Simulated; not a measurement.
# Sb2As: a trial structure relaxed

Aim: relax Sb2As from this start, random cell with space group P4_2/mcm (No. 132), and see where it ends.

Program: an electronic-structure code. Level of theory: DFT PBE, scalar-relativistic, plane waves, PAW. These are calculated values, not measurements.

### 1 The structure to begin with

Symmetry: P4_2/mcm, No. 132, tetragonal system. The conventional cell has a = 5.195 Å, b = 5.195 Å, c = 6.385 Å, α = 90.00°, β = 90.00°, γ = 90.00°. Sb (site symmetry m2m) has 1 As at 1.84 Å as nearest neighbours. As (site symmetry mmm) has 2 Sb at 1.84 Å as nearest neighbours.

As a file:

```xyz
6
Lattice="5.1948 0.0000 0.0000 0.0000 5.1948 0.0000 0.0000 0.0000 6.3847" Properties=species:S:1:pos:R:3 pbc="T T T"
Sb    3.8961    1.2987    0.0000
Sb    1.2987    3.8961    0.0000
Sb    1.2987    1.2987    3.1924
Sb    3.8961    3.8961    3.1924
As    0.0000    0.0000    0.0000
As    0.0000    0.0000    3.1924
```

### 2 Coarse relaxation

input.yaml

```yaml
crystal:
  lattice:
    - [5.1947923199, 0.0, 0.0]
    - [0.0, 5.1947923199, 0.0]
    - [0.0, 0.0, 6.3847369863]
  atoms:
    - { symbol: Sb, position: [0.75, 0.25, 0.0] }
    - { symbol: Sb, position: [0.25, 0.75, 0.0] }
    - { symbol: Sb, position: [0.25, 0.25, 0.5] }
    - { symbol: Sb, position: [0.75, 0.75, 0.5] }
    - { symbol: As, position: [0.0, 0.0, 0.0] }
    - { symbol: As, position: [0.0, 0.0, 0.5] }
basis:
  ecutwfc: 420
kpoints:
  mp_grid: { grid: [4, 4, 4] }
hamiltonian:
  xc: pbe
scf:
  occupations: { method: gaussian, width: 0.1 }
  lower_state_search: "off"
output:
  forces: true
  stress: true
  eigenvalues: true
relax:
  adjacent_minimum: "off"
  f_tol: 0.04
  max_steps: 70
  cell: { stress_tol: 0.4 }
```

Command:

```
dft run input.yaml --threads 1 --pin off --max-ram 2560MiB --backend cpu --events-out ev --progress --plain --runs-dir out
```

Output:

```text
Warning: RAYON_NUM_THREADS=1 ignored (pool sized by the plan → 1); use --threads N
Engine: dft, aarch64-unknown-linux-gnu
Pseudopotentials: kind: paw
Pseudopotential: Sb, paw, valence charge 15, recommended cutoff 420 eV (normal), Sb.paw
Pseudopotential: As, paw, valence charge 15, recommended cutoff 420 eV (normal), As.paw
Functional definition: PBE
  parameter kappa = 0.804
  parameter beta = 0.06672455060314922
  exchange = pbe_x(kappa = kappa, mu = beta*pi^2/3)
  correlation = pbe_c(beta = beta)
Crystal: 6 atoms, lattice volume = 172.298 Å³
Basis set: ecut = 420 eV, 3373 PW (Γ), exchange–correlation on 72×72×90 points (8 copies of the dense FFT grid, shifted against one another)
Bands: 54, of which v1, the nominal top of the filled ones, is band 45 counted from 1 (44 counted from 0)
Symmetry: 16 space group operations
Space group: P42/mcm (ITA 132), of the structure as read, at distance tolerance 5.6e-5 Å
k-points: 18 of 64
Non-local potential: Sb, projectors of the file, l = 0: 2, l = 1: 2, l = 2: 2, l = 3: 2
Non-local potential: As, projectors of the file, l = 0: 2, l = 1: 2, l = 2: 3, l = 3: 1
PAW form: soft (Blöchl's): semilocal exchange-correlation on the pseudo side does not see the compensation charge
PAW one-centre angular grid: Sb, 590 points (default); XC on 64 Gauss nodes
PAW one-centre angular grid: As, 590 points (default); XC on 64 Gauss nodes
Initial density: superposition of atomic densities (neutral atoms: chi_scale 0, normalization atom), corrected by the library's trained network
Initial wavefunctions: pseudopotential atomic-orbital guess
Functional: x = pbe(κ = 0.804, μ = 0.2195149727645171), c = pbe(β = 0.06672455060314922)
SCF iter   1: F=—  HF=-35621.900902 eV  |F-HF|=—  |Δ(HF+E_count)|=         —  Δρ=5.10e-3  dr2=7.91e-2  ethr=1.77e-3  ⟨swp⟩=7.7  Hψ=4082  notcnv=0  defer=6
preconditioner: auto → Kerker (q_TF=auto, 2.448 Å⁻¹)  [metal: Δε(μ)=0.036 eV  Ē_g=9.504 eV  σ=0.100 eV  W_gap=0.20  n_scr=40 (ndim 8)  ℏωp=15.5 eV  f_vac=0.002  D(μ)=5.16/eV (n_scr^D=36)]
SCF iter   2: F=—  HF=-35621.892036 eV  |F-HF|=—  |Δ(HF+E_count)|=   8.87e-3  Δρ=2.88e-3  dr2=3.55e-2  ethr=8.79e-5  ⟨swp⟩=2.2  Hψ=1891  notcnv=0  defer=16
SCF iter   3: F=—  HF=-35621.885289 eV  |F-HF|=—  |Δ(HF+E_count)|=   6.75e-3  Δρ=8.66e-4  dr2=3.62e-3  ethr=3.94e-5  ⟨swp⟩=2.8  Hψ=1726  notcnv=0  defer=16
SCF iter   4: F=—  HF=-35621.884491 eV  |F-HF|=—  |Δ(HF+E_count)|=   7.97e-4  Δρ=5.24e-4  dr2=7.75e-4  ethr=4.02e-6  ⟨swp⟩=2.0  Hψ=1718  notcnv=0  defer=16
SCF iter   5: F=—  HF=-35621.884556 eV  |F-HF|=—  |Δ(HF+E_count)|=   6.47e-5  Δρ=1.80e-4  dr2=1.56e-4  ethr=8.61e-7  ⟨swp⟩=2.0  Hψ=1717  notcnv=0  defer=16
SCF iter   6: F=—  HF=-35621.884563 eV  |F-HF|=—  |Δ(HF+E_count)|=   6.99e-6  Δρ=7.38e-5  dr2=1.74e-5  ethr=1.74e-7  ⟨swp⟩=2.0  Hψ=1721  notcnv=0  defer=16
SCF iter   7: F=—  HF=-35621.884557 eV  |F-HF|=—  |Δ(HF+E_count)|=   6.11e-6  Δρ=2.59e-5  dr2=2.44e-6  ethr=1.93e-8  ⟨swp⟩=2.0  Hψ=1116  notcnv=0  defer=16
SCF iter   8: F=—  HF=-35621.884557 eV  |F-HF|=—  |Δ(HF+E_count)|=   3.84e-7  Δρ=1.07e-5  dr2=2.86e-7  ethr=2.71e-9  ⟨swp⟩=2.9  Hψ=1551  notcnv=0  defer=16
SCF iter   9: F=-35621.884557 eV  HF=-35621.884557 eV  |F-HF|=6.91e-9  |Δ(HF+E_count)|=   6.82e-8  Δρ=4.01e-6  dr2=4.52e-8  ethr=1.11e-10  ⟨swp⟩=12.2  Hψ=4502  notcnv=0
SCF 1 converged in 9 iterations: F = -35621.884557 eV  dr2 = 4.52e-8
relax step   1: F+E_penalty+E_count = -35621.88455730 eV  Δ(F+E_penalty+E_count) = +0.000e0 eV  max|allowed force component| = 1.983e1 eV/Å  Δτ_max = 0.0000 Å  P = +67.215 GPa  Ω = 172.298 Å³  (9 SCF iters, dr2 threshold 1.00e-7 eV, accepted)
Crystal: 6 atoms, lattice volume = 181.053 Å³
Basis set: ecut = 420 eV, 3541 PW (Γ), exchange–correlation on 72×72×90 points (8 copies of the dense FFT grid, shifted against one another)
Initial density: handed on by an earlier stage of this run
Initial wavefunctions: those handed on with the density
iter 1 solved again at ethr=7.69e-4 eV; its pass at ethr=3.10e-3 eV (dr2=6.92e-1 eV) is discarded
SCF iter   1: F=—  HF=-35639.108046 eV  |F-HF|=—  |Δ(HF+E_count)|=         —  Δρ=1.96e-2  dr2=6.93e-1  ethr=7.69e-4  ⟨swp⟩=1.3  Hψ=5331  notcnv=0
preconditioner: auto → Kerker (q_TF=auto, 2.428 Å⁻¹)  [metal: Δε(μ)=0.098 eV  Ē_g=8.469 eV  σ=0.100 eV  W_gap=0.42  n_scr=40 (ndim 8)  ℏωp=15.1 eV  f_vac=0.000  D(μ)=4.34/eV (n_scr^D=28)]
SCF iter   2: F=—  HF=-35639.001859 eV  |F-HF|=—  |Δ(HF+E_count)|=   1.06e-1  Δρ=1.03e-2  dr2=1.70e-1  ethr=7.69e-4  ⟨swp⟩=2.4  Hψ=1957  notcnv=0
SCF iter   3: F=—  HF=-35638.981691 eV  |F-HF|=—  |Δ(HF+E_count)|=   2.02e-2  Δρ=3.10e-3  dr2=2.80e-2  ethr=1.89e-4  ⟨swp⟩=2.5  Hψ=1918  notcnv=0
SCF iter   4: F=—  HF=-35638.974339 eV  |F-HF|=—  |Δ(HF+E_count)|=   7.35e-3  Δρ=1.14e-3  dr2=4.75e-3  ethr=3.11e-5  ⟨swp⟩=2.0  Hψ=1773  notcnv=0
SCF iter   5: F=—  HF=-35638.974129 eV  |F-HF|=—  |Δ(HF+E_count)|=   2.11e-4  Δρ=3.45e-4  dr2=3.08e-4  ethr=5.27e-6  ⟨swp⟩=2.0  Hψ=1262  notcnv=0
SCF iter   6: F=—  HF=-35638.974189 eV  |F-HF|=—  |Δ(HF+E_count)|=   6.07e-5  Δρ=1.01e-4  dr2=2.23e-5  ethr=3.43e-7  ⟨swp⟩=2.0  Hψ=1810  notcnv=0
SCF iter   7: F=—  HF=-35638.974199 eV  |F-HF|=—  |Δ(HF+E_count)|=   1.02e-5  Δρ=3.05e-5  dr2=2.52e-6  ethr=2.47e-8  ⟨swp⟩=2.0  Hψ=1780  notcnv=0
SCF iter   8: F=-35638.974201 eV  HF=-35638.974201 eV  |F-HF|=2.52e-8  |Δ(HF+E_count)|=   1.32e-6  Δρ=9.36e-6  dr2=2.68e-7  ethr=6.67e-10  ⟨swp⟩=9.2  Hψ=4486  notcnv=0
SCF 2 converged in 8 iterations: F = -35638.974201 eV  dr2 = 2.68e-7
relax step   2: F+E_penalty+E_count = -35638.97420073 eV  Δ(F+E_penalty+E_count) = -1.709e1 eV  max|allowed force component| = 6.597e0 eV/Å  Δτ_max = 0.1977 Å  P = +25.369 GPa  Ω = 181.053 Å³  energy of the carried Pulay correction = -3.912e-3 eV  (8 SCF iters, dr2 threshold 6.00e-7 eV, accepted)
Crystal: 6 atoms, lattice volume = 202.527 Å³
Basis set: ecut = 420 eV, 3993 PW (Γ), exchange–correlation on 72×72×90 points (8 copies of the dense FFT grid, shifted against one another)
iter 1 solved again at ethr=1.98e-4 eV; its pass at ethr=3.10e-3 eV (dr2=1.78e-1 eV) is discarded
SCF iter   1: F=—  HF=-35642.786141 eV  |F-HF|=—  |Δ(HF+E_count)|=         —  Δρ=7.70e-3  dr2=1.80e-1  ethr=1.98e-4  ⟨swp⟩=1.1  Hψ=5513  notcnv=0
preconditioner: auto → Kerker (q_TF=auto, 2.383 Å⁻¹)  [metal: Δε(μ)=0.016 eV  Ē_g=7.887 eV  σ=0.100 eV  W_gap=0.09  n_scr=40 (ndim 8)  ℏωp=14.3 eV  f_vac=0.007  D(μ)=5.71/eV (n_scr^D=40)]
SCF iter   2: F=—  HF=-35642.754281 eV  |F-HF|=—  |Δ(HF+E_count)|=   3.19e-2  Δρ=4.39e-3  dr2=5.78e-2  ethr=1.98e-4  ⟨swp⟩=2.2  Hψ=1657  notcnv=0
SCF iter   3: F=—  HF=-35642.740428 eV  |F-HF|=—  |Δ(HF+E_count)|=   1.39e-2  Δρ=1.28e-3  dr2=7.99e-3  ethr=6.42e-5  ⟨swp⟩=2.1  Hψ=1795  notcnv=0
SCF iter   4: F=—  HF=-35642.737615 eV  |F-HF|=—  |Δ(HF+E_count)|=   2.81e-3  Δρ=5.83e-4  dr2=1.73e-3  ethr=8.87e-6  ⟨swp⟩=2.0  Hψ=1783  notcnv=0
SCF iter   5: F=—  HF=-35642.737661 eV  |F-HF|=—  |Δ(HF+E_count)|=   4.61e-5  Δρ=2.31e-4  dr2=2.00e-4  ethr=1.92e-6  ⟨swp⟩=2.0  Hψ=1509  notcnv=0
SCF iter   6: F=—  HF=-35642.737737 eV  |F-HF|=—  |Δ(HF+E_count)|=   7.60e-5  Δρ=6.84e-5  dr2=1.32e-5  ethr=2.23e-7  ⟨swp⟩=2.3  Hψ=1802  notcnv=0
SCF iter   7: F=—  HF=-35642.737744 eV  |F-HF|=—  |Δ(HF+E_count)|=   7.48e-6  Δρ=2.11e-5  dr2=1.48e-6  ethr=1.47e-8  ⟨swp⟩=2.0  Hψ=1784  notcnv=0
SCF iter   8: F=-35642.737745 eV  HF=-35642.737745 eV  |F-HF|=2.24e-8  |Δ(HF+E_count)|=   9.03e-7  Δρ=5.44e-6  dr2=1.06e-7  ethr=6.67e-10  ⟨swp⟩=8.7  Hψ=4424  notcnv=0
SCF 3 converged in 8 iterations: F = -35642.737745 eV  dr2 = 1.06e-7
relax step   3: F+E_penalty+E_count = -35642.73774542 eV  Δ(F+E_penalty+E_count) = -3.764e0 eV  max|allowed force component| = 3.121e0 eV/Å  Δτ_max = 0.0372 Å  P = +10.089 GPa  Ω = 202.527 Å³  energy of the carried Pulay correction = -1.274e-2 eV  (8 SCF iters, dr2 threshold 6.00e-7 eV, accepted)
[... from here on, the SCF cycles and remarks between the steps are left out ...]
relax step   4: F+E_penalty+E_count = -35644.41863143 eV  Δ(F+E_penalty+E_count) = -1.681e0 eV  max|allowed force component| = 1.287e0 eV/Å  Δτ_max = 0.1933 Å  P = +6.064 GPa  Ω = 187.095 Å³  energy of the carried Pulay correction = -6.500e-3 eV  (8 SCF iters, dr2 threshold 6.00e-7 eV, accepted)
relax step   5: F+E_penalty+E_count = -35645.65398718 eV  Δ(F+E_penalty+E_count) = -1.235e0 eV  max|allowed force component| = 6.641e-1 eV/Å  Δτ_max = 0.0677 Å  P = +3.070 GPa  Ω = 184.763 Å³  energy of the carried Pulay correction = -5.511e-3 eV  (7 SCF iters, dr2 threshold 6.00e-7 eV, accepted)
relax step   6: F+E_penalty+E_count = -35646.53387657 eV  Δ(F+E_penalty+E_count) = -8.799e-1 eV  max|allowed force component| = 5.136e-2 eV/Å  Δτ_max = 0.0475 Å  P = +0.979 GPa  Ω = 182.796 Å³  energy of the carried Pulay correction = -4.667e-3 eV  (7 SCF iters, dr2 threshold 6.00e-7 eV, accepted)
relax step   7: F+E_penalty+E_count = -35646.86364197 eV  Δ(F+E_penalty+E_count) = -3.298e-1 eV  max|allowed force component| = 4.559e-1 eV/Å  Δτ_max = 0.0560 Å  P = -2.216 GPa  Ω = 190.787 Å³  energy of the carried Pulay correction = -8.040e-3 eV  (7 SCF iters, dr2 threshold 6.00e-7 eV, accepted)
relax step   8: F+E_penalty+E_count = -35647.11947588 eV  Δ(F+E_penalty+E_count) = -2.558e-1 eV  max|allowed force component| = 9.843e-2 eV/Å  Δτ_max = 0.0596 Å  P = +1.067 GPa  Ω = 176.559 Å³  energy of the carried Pulay correction = -1.928e-3 eV  (8 SCF iters, dr2 threshold 6.00e-7 eV, accepted)
relax step   9: F+E_penalty+E_count = -35647.20786022 eV  Δ(F+E_penalty+E_count) = -8.838e-2 eV  max|allowed force component| = 1.497e-2 eV/Å  Δτ_max = 0.0170 Å  P = +2.815 GPa  Ω = 172.405 Å³  energy of the carried Pulay correction = -4.906e-5 eV  (7 SCF iters, dr2 threshold 6.00e-7 eV, accepted)
relax step  10: F+E_penalty+E_count = -35647.26474891 eV  Δ(F+E_penalty+E_count) = -5.689e-2 eV  max|allowed force component| = 1.171e-1 eV/Å  Δτ_max = 0.0049 Å  P = +1.587 GPa  Ω = 176.258 Å³  energy of the carried Pulay correction = -1.794e-3 eV  (5 SCF iters, dr2 threshold 6.00e-7 eV, accepted)
relax step  11: F+E_penalty+E_count = -35647.28290517 eV  Δ(F+E_penalty+E_count) = -1.816e-2 eV  max|allowed force component| = 1.104e-1 eV/Å  Δτ_max = 0.0075 Å  P = -0.590 GPa  Ω = 182.661 Å³  energy of the carried Pulay correction = -4.609e-3 eV  (7 SCF iters, dr2 threshold 6.00e-7 eV, accepted)
relax step  12: F+E_penalty+E_count = -35647.29355850 eV  Δ(F+E_penalty+E_count) = -1.065e-2 eV  max|allowed force component| = 4.303e-2 eV/Å  Δτ_max = 0.0162 Å  P = +0.073 GPa  Ω = 181.883 Å³  energy of the carried Pulay correction = -4.272e-3 eV  (6 SCF iters, dr2 threshold 6.00e-7 eV, accepted)
relax step  13: F+E_penalty+E_count = -35647.29515134 eV  Δ(F+E_penalty+E_count) = -1.593e-3 eV  max|allowed force component| = 2.672e-3 eV/Å  Δτ_max = 0.0052 Å  P = -0.038 GPa  Ω = 181.731 Å³  energy of the carried Pulay correction = -4.207e-3 eV  (6 SCF iters, dr2 threshold 1.16e-7 eV, accepted)
relax step  14: F+E_penalty+E_count = -35647.37384600 eV  Δ(F+E_penalty+E_count) = -7.869e-2 eV  max|allowed force component| = 4.434e-4 eV/Å  Δτ_max = 0.0000 Å  P = +0.742 GPa  Ω = 181.731 Å³  stress off target by 1.18e0 GPa  SCF on the basis re-selected at this cell (its energy is not comparable with the rows above)  (6 SCF iters)
relax step  15: F+E_penalty+E_count = -35647.40155393 eV  Δ(F+E_penalty+E_count) = -2.771e-2 eV  max|allowed force component| = 1.028e-2 eV/Å  Δτ_max = 0.0065 Å  P = -0.048 GPa  Ω = 187.328 Å³  energy of the carried Pulay correction = -1.062e-3 eV  (5 SCF iters, dr2 threshold 6.00e-7 eV, accepted)
relax step  16: F+E_penalty+E_count = -35647.40685598 eV  Δ(F+E_penalty+E_count) = -5.302e-3 eV  max|allowed force component| = 1.161e-2 eV/Å  Δτ_max = 0.0029 Å  P = +0.001 GPa  Ω = 188.734 Å³  energy of the carried Pulay correction = -1.354e-3 eV  (5 SCF iters, dr2 threshold 6.00e-7 eV, accepted)
iter 1 solved again at ethr=2.79e-7 eV; its pass at ethr=3.10e-3 eV (dr2=2.51e-4 eV) is discarded
SCF iter   1: F=—  HF=-35647.407964 eV  |F-HF|=—  |Δ(HF+E_count)|=         —  Δρ=3.99e-5  dr2=7.08e-7  ethr=2.79e-7  ⟨swp⟩=3.1  Hψ=5864  notcnv=0
preconditioner: auto → LDOS  [metal: Δε(μ)=0.020 eV  Ē_g=7.751 eV  σ=0.100 eV  W_gap=0.11  n_scr=46 (ndim 8)  ℏωp=14.8 eV  f_vac=0.024  D(μ)=6.29/eV (n_scr^D=46)  β→1.0]
SCF iter   2: F=—  HF=-35647.407993 eV  |F-HF|=—  |Δ(HF+E_count)|=   2.93e-5  Δρ=1.02e-5  dr2=2.08e-7  ethr=7.87e-10  ⟨swp⟩=2.5  Hψ=1805  notcnv=0
SCF iter   3: F=—  HF=-35647.407993 eV  |F-HF|=—  |Δ(HF+E_count)|=   2.35e-7  Δρ=3.50e-6  dr2=3.82e-8  ethr=2.31e-10  ⟨swp⟩=2.0  Hψ=1788  notcnv=0
SCF iter   4: F=-35647.407993 eV  HF=-35647.407993 eV  |F-HF|=9.31e-10  |Δ(HF+E_count)|=   3.07e-8  Δρ=1.03e-6  dr2=2.62e-9  ethr=4.27e-12  ⟨swp⟩=4.1  Hψ=4234  notcnv=0
SCF 17 converged in 4 iterations: F = -35647.407993 eV  dr2 = 2.62e-9
relax step  17: F+E_penalty+E_count = -35647.40799263 eV  Δ(F+E_penalty+E_count) = -1.137e-3 eV  max|allowed force component| = 1.158e-2 eV/Å  Δτ_max = 0.0000 Å  P = -0.008 GPa  Ω = 188.734 Å³  stress off target by 1.65e-1 GPa  SCF on the basis re-selected at this cell (its energy is not comparable with the rows above)  (4 SCF iters)
basis re-selected at this cell: Δ(F+E_penalty+E_count) = -1.137e-3 eV, ΔP = -0.010 GPa vs the last step (what re-selecting the basis moved, of the pressure what is left beyond the Pulay correction that the steps carried, after the strain that the cell walked since its last selection, with what the two solves' SCF thresholds leave and, on support functions, any second-order correction that the steps lacked; it is no measure of the basis error at this ecutwfc). This SCF's stress stands 1.65e-1 GPa from its target on what of the cell is left free (relax.cell.stress_tol is 4.00e-1 GPa) and its largest allowed force component is 1.16e-2 eV/Å (relax.f_tol is 4.00e-2 eV/Å): within both
SCF converged after 4 iterations
Free energy (F): -35647.407993 eV
Harris-Foulkes:  -35647.407993 eV  (|F-HF|=9.31e-10)
Internal energy: -35647.376547 eV  (E = F + TS)
E sigma→0 (E₀):  -35647.392270 eV
Entropy (-TS):   -0.031446 eV (-5.241 meV/atom)
Fermi energy:    7.841725 eV
--- Per-component energies (eV) ---
  E_band       = -1322.801340
  E_kinetic    = 1027.785085
  E_local      = -11128.248411  (includes V_loc(G=0)·N_el)
  E_nonlocal   = 104.696531
  E_hartree    = 5359.216897
  E_xc         = -709.216089
  E_vxc        = -539.155553  (∫ρ·V_xc dr)
  E_paw        = -21967.499297  (= ΣΔE_a)
  E_vpaw       = -1506.312517  (= ΣTr[D̂ρ^β])
  E_aug_tail   = 0.000009  (compensation charges beyond the density's cutoff)
  E_ewald      = -8334.111271
  E_smearing   = -0.031446  (= −TS)
  E_closure    = -0.000000  (closes the sum)
  Σ components = -35647.407993   (vs F -35647.407993, Δ=0.00e0)
--- Forces (eV/Å), atoms counted from 1 ---
  atom   1  Sb     0.01158203    -0.01158203     0.00000000
  atom   2  Sb    -0.01158203     0.01158203     0.00000000
  atom   3  Sb    -0.01158203    -0.01158203     0.00000000
  atom   4  Sb     0.01158203     0.01158203     0.00000000
  atom   5  As     0.00000000     0.00000000     0.00000000
  atom   6  As    -0.00000000     0.00000000     0.00000000
  max |Σ_I F_I| component: 8.67e-18 eV/Å
--- Stress (GPa, compression-positive) ---
        0.069665       0.000000       0.000000
        0.000000       0.069665       0.000000
        0.000000       0.000000      -0.164596
  P = ⅓ Tr σ = -0.0084 GPa (-0.084 kbar)
--- Band table (eV; the first three rows and the last of 18) ---
  k-point 0: bands = ["-28.1977", "-28.0810", "-28.0810", "-28.0078", "-27.9703", "-27.9659", "-27.9659", "-27.9615", "-27.9553", "-27.9050", "-21.1722", "-21.1601", "-21.1577", "-21.1134", "-21.1085", "-21.1085", "-21.1083", "-21.1083", "-21.0691", "-21.0671", "-21.0642", "-21.0539", "-21.0493", "-21.0493", "-21.0430", "-21.0430", "-21.0351", "-21.0272", "-21.0272", "-21.0168", "-5.3253", "-3.2991", "-0.5732", "-0.5732", "-0.4614", "1.4253", "2.2668", "4.5598", "4.6338", "4.6338", "5.2520", "5.3879", "6.7106", "7.8034", "7.8034", "7.8589", "7.8589", "9.0305", "9.0305", "9.9748", "11.2410", "13.1636", "13.5229", "13.5229"]
  k-point 1: bands = ["-28.1631", "-28.0730", "-28.0730", "-28.0223", "-27.9741", "-27.9741", "-27.9690", "-27.9627", "-27.9548", "-27.9258", "-21.1658", "-21.1589", "-21.1527", "-21.1068", "-21.1068", "-21.1039", "-21.1039", "-21.1030", "-21.0985", "-21.0611", "-21.0595", "-21.0539", "-21.0539", "-21.0531", "-21.0474", "-21.0474", "-21.0342", "-21.0241", "-21.0241", "-21.0228", "-4.9474", "-2.9117", "-2.0174", "-0.4381", "-0.4381", "-0.0503", "4.3226", "4.9966", "4.9966", "5.5059", "5.6541", "5.7070", "5.7070", "5.7700", "7.7607", "7.8187", "7.8187", "8.6078", "9.8488", "10.5607", "10.5607", "12.0744", "13.7143", "13.7143"]
  k-point 2: bands = ["-28.0838", "-28.0838", "-28.0633", "-28.0633", "-27.9840", "-27.9840", "-27.9659", "-27.9659", "-27.9494", "-27.9494", "-21.1584", "-21.1584", "-21.1323", "-21.1323", "-21.1043", "-21.1043", "-21.0993", "-21.0993", "-21.0791", "-21.0791", "-21.0594", "-21.0594", "-21.0541", "-21.0541", "-21.0509", "-21.0509", "-21.0308", "-21.0308", "-21.0219", "-21.0219", "-3.8208", "-3.8208", "-1.7781", "-1.7781", "-0.2849", "-0.2849", "4.8349", "4.8349", "5.4324", "5.4324", "5.7860", "5.7860", "6.5305", "6.5305", "6.8262", "6.8262", "8.7351", "8.7351", "9.4994", "9.4994", "12.0431", "12.0431", "13.2734", "13.2734"]
  k-point 17: bands = ["-28.0838", "-28.0838", "-28.0633", "-28.0633", "-27.9840", "-27.9840", "-27.9659", "-27.9659", "-27.9494", "-27.9494", "-21.1582", "-21.1582", "-21.1324", "-21.1324", "-21.1051", "-21.1051", "-21.0994", "-21.0994", "-21.0795", "-21.0795", "-21.0588", "-21.0588", "-21.0533", "-21.0533", "-21.0517", "-21.0517", "-21.0300", "-21.0300", "-21.0222", "-21.0222", "-3.6860", "-3.6860", "-1.8714", "-1.8714", "-0.5196", "-0.5196", "3.8244", "3.8244", "5.6413", "5.6413", "6.0069", "6.0069", "7.5200", "7.5200", "8.5371", "8.5371", "8.8843", "8.8843", "9.8359", "9.8359", "10.9596", "10.9596", "13.4160", "13.4160"]
--- Relaxed structure (15 steps of the walk, 15 accepted, 2 SCFs on fresh bases) ---
  F+E_penalty+E_count = -35647.40799263 eV   max|allowed force component| = 1.158e-2 eV/Å   (the final SCF, on the basis selected at the relaxed cell)
  cell:  # Å, volume = 188.7342 Å³
    - [6.223791580792994, -8.720149895088193e-33, 0.0]
    - [-7.281774654661275e-33, 6.223791580792994, 0.0]
    - [0.0, 0.0, 4.872372567978125]
  atoms:
    - { symbol: Sb, position: [0.6701058186426736, 0.3298941813573264, 0.0] }
    - { symbol: Sb, position: [0.3298941813573264, 0.6701058186426735, 0.0] }
    - { symbol: Sb, position: [0.3298941813573264, 0.3298941813573264, 0.4999999999999999] }
    - { symbol: Sb, position: [0.6701058186426736, 0.6701058186426736, 0.4999999999999999] }
    - { symbol: As, position: [-4.605521542769595e-18, -1.1409449139187232e-18, 0.0] }
    - { symbol: As, position: [-4.6055215427695956e-18, -1.1409449139187878e-18, 0.4999999999999999] }
```

Run time: 4.4 min. Hardware: 1 thread of Arm Neoverse V1, shared host; peak memory 0.5 GiB.

Relaxation path:

```
step  E - E(step 1) (eV/cell)  largest force component (eV/Å)  pressure (GPa)  volume (Å³)
   1                   0.0000                         19.8260           67.21       172.30
   2                 -17.0896                          6.5973           25.37       181.05
   3                 -20.8532                          3.1212           10.09       202.53
   4                 -22.5341                          1.2866            6.06       187.09
   5                 -23.7694                          0.6641            3.07       184.76
   6                 -24.6493                          0.0514            0.98       182.80
   7                 -24.9791                          0.4559           -2.22       190.79
   8                 -25.2349                          0.0984            1.07       176.56
   9                 -25.3233                          0.0150            2.81       172.40
  10                 -25.3802                          0.1171            1.59       176.26
  11                 -25.3983                          0.1104           -0.59       182.66
  12                 -25.4090                          0.0430            0.07       181.88
  13                 -25.4106                          0.0027           -0.04       181.73
  14                 -25.4893                          0.0004            0.74       181.73
  15                 -25.5170                          0.0103           -0.05       187.33
  16                 -25.5223                          0.0116            0.00       188.73
  17                 -25.5234                          0.0116           -0.01       188.73
```

Step 1 is the start. Steps 14, 17 each repeat the geometry before them on a plane-wave basis chosen anew, so the energy can jump there without any move.

|  | before | after | change |
| --- | --- | --- | --- |
| a (Å) | 5.195 | 6.224 | +19.8 % |
| b (Å) | 5.195 | 6.224 | +19.8 % |
| c (Å) | 6.385 | 4.872 | -23.7 % |
| volume (Å³/atom) | 28.72 | 31.46 | +9.5 % |
| shortest distance (Å) | 1.837 | 2.436 | +32.6 % |
| space group (0.01 Å) | P4_2/mcm | P4_2/mcm | same |

The run keeps the 16 symmetry operations of the start, so it could not have lowered the symmetry.

(Continued in part 2 of 2.)
